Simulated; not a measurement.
# NaSnCl3: the cost of one run

Program: an electronic-structure code. Level of theory: DFT r2SCAN, scalar-relativistic, plane waves, PAW. These are calculated values, not measurements.

The COD cell was measured well above room temperature, so it is larger than a cold one.

3 further runs of the same task are left out: 1 that didn't finish, 2 set aside as unsound or not needed.

## Step 1: The system as given

It takes space group Pm-3m (No. 221, cubic). Conventional cell: a = 6.224 Å, b = 6.224 Å, c = 6.224 Å, α = 90.00°, β = 90.00°, γ = 90.00°. Around Cs (site symmetry m-3m) lie 12 I at 4.40 Å. Around Sn (site symmetry m-3m) lie 6 I at 3.11 Å. I (site symmetry 4/mmm) is surrounded by 2 Sn at 3.11 Å and 4 Cs at 4.40 Å.

As a file:

```xyz
5
Lattice="6.2244 0.0000 0.0000 0.0000 6.2244 0.0000 0.0000 0.0000 6.2244" Properties=species:S:1:pos:R:3 pbc="T T T"
Cs    0.0000    0.0000    0.0000
Sn    3.1122    3.1122    3.1122
I     0.0000    3.1122    3.1122
I     3.1122    0.0000    3.1122
I     3.1122    3.1122    0.0000
```

It is the result of an earlier relaxation at this level (volume 48.23 Å³/atom; gap on the mesh: 0.46 eV).

## Step 2: Cs → Na, I → Cl: the starting cell

The start of NaSnCl3: fractional positions of relaxed CsSnI3, cell scaled by 0.833, a guess from tabulated radii.

## Step 3: Probe: one point at the start (NaSnCl3)

input.yaml reads:

```yaml
crystal:
  lattice:
    - [5.1842195001, 0.0, 0.0]
    - [0.0, 5.1842195001, 0.0]
    - [0.0, 0.0, 5.1842195001]
  atoms:
    - { symbol: Na, position: [0.0, 0.0, 0.0] }
    - { symbol: Sn, position: [0.5, 0.5, 0.5] }
    - { symbol: Cl, position: [0.0, 0.5, 0.5] }
    - { symbol: Cl, position: [0.5, 0.0, 0.5] }
    - { symbol: Cl, position: [0.5, 0.5, 0.0] }
basis:
  ecutwfc: 500
kpoints:
  mp_grid: { grid: [4, 4, 4] }
hamiltonian:
  xc: r2scan
scf:
  occupations: { method: gaussian, width: 0.1 }
output:
  forces: true
  stress: true
  eigenvalues: true
```

Started as:

```console
dft run input.yaml --threads 1 --pin off --max-ram 2560MiB --backend cpu --events-out ev --progress --plain --runs-dir out
```

**Question.** How long does this run take on 1 thread of Intel Xeon Platinum 8259CL at 2.50GHz (Skylake/Cascade Lake), shared host, and how much memory does it need?

About 8.6 s, with a peak of 0.69 GiB.
